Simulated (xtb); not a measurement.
# GFN2-xTB run of C2H5NSn (SMILES C#C[NH][SnH3])

We compute a geometry optimisation of C2H5NSn. 

The results are computed with xtb 6.7.1 later snapshot.

### 1 Starting point

C2H5NSn: 9 atoms, total charge 0, spin state singlet. SMILES: `C#C[NH][SnH3]`. All atoms were displaced at random from a relaxed shape. The run starts from this shape.

Bond lengths: C1–C2 1.184 Å, C2–N3 1.470 Å, N3–Sn4 2.186 Å, C1–H5 1.245 Å, N3–H6 0.632 Å, Sn4–H7 1.641 Å, Sn4–H8 1.623 Å, Sn4–H9 1.751 Å. Some angles: C1–C2–N3 161.2°, C2–N3–Sn4 113.6°, C2–C1–H5 159.9°, C2–N3–H6 121.2°, Sn4–N3–H6 124.8°, N3–Sn4–H7 103.5°, N3–Sn4–H8 94.2°, N3–Sn4–H9 103.6°, H7–Sn4–H8 125.6°, H7–Sn4–H9 108.1°.

### 2 A geometry optimisation at GFN2-xTB

Contents of struc.xyz:

```xyz
9

C      1.09657000     2.10544000    -0.70646000
C      0.73049000     0.98578000    -0.58552000
N      0.74139000    -0.46233000    -0.33371000
Sn    -1.13498000    -1.21909000     0.49323000
H      1.16069000     3.33810000    -0.54630000
H      1.27013000    -0.80182000    -0.39776000
H     -2.27919000    -0.33993000    -0.28748000
H     -0.77496000    -2.77459000     0.19993000
H     -1.08905000    -0.69367000     2.16313000
```

Command:

```console
xtb struc.xyz --gfn 2 --chrg 0 --opt crude | tee run.log
```

The program printed:

```text
* xtb version 6.7.1
[...]
          :  # basis functions                  27          :
[...]
          :  # electrons                        22          :
[...]
          :  Hamiltonian                  GFN2-xTB          :
[...]
          :  net charge                          0          :
          :  unpaired electrons                  0          :
[...]
   *** convergence criteria satisfied after 14 iterations ***
[...]
   *** GEOMETRY OPTIMIZATION CONVERGED AFTER 9 ITERATIONS ***
[...]
   *** convergence criteria satisfied after 3 iterations ***
[...]
         ::                     SUMMARY                     ::
         :::::::::::::::::::::::::::::::::::::::::::::::::::::
         :: total energy             -11.740023767050 Eh    ::
         :: gradient norm              0.005807735660 Eh/a0 ::
         :: HOMO-LUMO gap              4.583087474614 eV    ::
         ::.................................................::
         :: SCC energy               -11.935279941812 Eh    ::
         :: -> isotropic ES            0.011494374659 Eh    ::
         :: -> anisotropic ES          0.003412807039 Eh    ::
         :: -> anisotropic XC          0.009716689531 Eh    ::
         :: -> dispersion             -0.004790818881 Eh    ::
         :: repulsion energy           0.195256174762 Eh    ::
         :: add. restraining           0.000000000000 Eh    ::
         :: total charge               0.000000000000 e     ::
         :::::::::::::::::::::::::::::::::::::::::::::::::::::
[...]
        11        2.0000           -0.3527100              -9.5977 (HOMO)
        12                         -0.1842846              -5.0146 (LUMO)
[...]
     #   Z          covCN         q      C6AA      α(0)
     1   6          1.909    -0.161    35.706     9.650
     2   6          1.977     0.023    30.457     8.912
     3   7          2.596    -0.219    25.805     7.544
     4  50          3.717     0.107   329.693    33.118
     5   1          0.928     0.064     2.148     2.292
     6   1          0.864     0.153     1.381     1.841
     7   1          0.935     0.019     2.739     2.588
     8   1          0.935     0.003     2.998     2.707
     9   1          0.932     0.010     2.888     2.657
[...]
     #   Z sym  total        # sym  WBO       # sym  WBO       # sym  WBO
 ---------------------------------------------------------------------------
     1   6      3.950 --     2      2.763     5      0.973     3      0.125
     2   6      3.966 --     1      2.763     3      1.189
     3   7      3.370 --     2      1.189     6      0.940     4      0.882
                             1      0.125
     4  50      3.107 --     3      0.882     8      0.734     7      0.729
                             9      0.717
     5   1      0.995 --     1      0.973
     6   1      0.977 --     3      0.940
     7   1      1.000 --     4      0.729
     8   1      0.991 --     4      0.734
     9   1      1.000 --     4      0.717
 ---------------------------------------------------------------------------
[...]
molecular dipole:
                 x           y           z       tot (Debye)
 q only:       -0.298      -0.633       0.234
   full:       -0.015      -0.490       0.238       1.384
molecular quadrupole (traceless):
[...]
          | TOTAL ENERGY              -11.740023767050 Eh   |
          | GRADIENT NORM               0.005807735660 Eh/α |
          | HOMO-LUMO GAP               4.583087474614 eV   |
           -------------------------------------------------
[...]
```

Standard error:

```text
normal termination of xtb
```

It also wrote xtbopt.xyz:

```text
9
 energy: -11.740023767050 gnorm: 0.005807735660 xtb: 6.7.1
C            1.09521915144914        2.19008745588635       -0.58142340840181
C            0.82457776611248        1.02473977183809       -0.48610094601743
N            0.55341251082002       -0.28225421427915       -0.38422247447790
Sn          -1.04504067693283       -1.11775343348917        0.50271324140483
H            1.25249917974589        3.21852619186964       -0.71345102954178
H            1.39345497781891       -0.83547671310796       -0.44416273301707
H           -2.38797877232910       -0.52150186574625       -0.25397596684961
H           -0.81300368518725       -2.73495985035639        0.21663061000314
H           -1.15205045149763       -0.80351734261527        2.14305270689783
```

Run time: 0.054 s. Hardware: 1 thread of Arm Neoverse V1, shared host.

The path in brief:

```csv
step,energy from the first frame kept (eV)
0,0.0000
1,-9.5552
2,-10.0736
3,-10.0458
4,-10.1473
5,-10.1575
6,-10.1958
7,-10.2099
8,-10.2198
```

After the run. Bond lengths: C1–C2 1.200 Å, C2–N3 1.339 Å, N3–Sn4 2.010 Å, C1–H5 1.049 Å, N3–H6 1.008 Å, Sn4–H7 1.653 Å, Sn4–H8 1.659 Å, Sn4–H9 1.674 Å. Some angles: C1–C2–N3 178.6°, C2–N3–Sn4 126.9°, C2–C1–H5 174.9°, C2–N3–H6 111.3°, Sn4–N3–H6 117.5°, N3–Sn4–H7 107.1°, N3–Sn4–H8 102.6°, N3–Sn4–H9 113.9°, H7–Sn4–H8 112.7°, H7–Sn4–H9 109.2°.

### 3 Results

Level: GFN2-xTB.

```
                      quantity          value
       total energy at the end   -11.74002 Eh
                 dipole moment         1.38 D
                   HOMO energy       -9.60 eV
                   LUMO energy       -5.01 eV
                 HOMO–LUMO gap        4.58 eV
             dispersion energy  -12.58 kJ/mol
mean polarisability (D4 model)     71.3 bohr³
```

In words: At the final geometry: Bond lengths: C1–C2 1.200 Å, C2–N3 1.339 Å, N3–Sn4 2.010 Å, C1–H5 1.049 Å, N3–H6 1.008 Å, Sn4–H7 1.653 Å, Sn4–H8 1.659 Å, Sn4–H9 1.674 Å. Some angles: C1–C2–N3 178.6°, C2–N3–Sn4 126.9°, C2–C1–H5 174.9°, C2–N3–H6 111.3°, Sn4–N3–H6 117.5°, N3–Sn4–H7 107.1°, N3–Sn4–H8 102.6°, N3–Sn4–H9 113.9°, H7–Sn4–H8 112.7°, H7–Sn4–H9 109.2°. The optimisation took 9 steps and changed the energy by -10.220 eV.
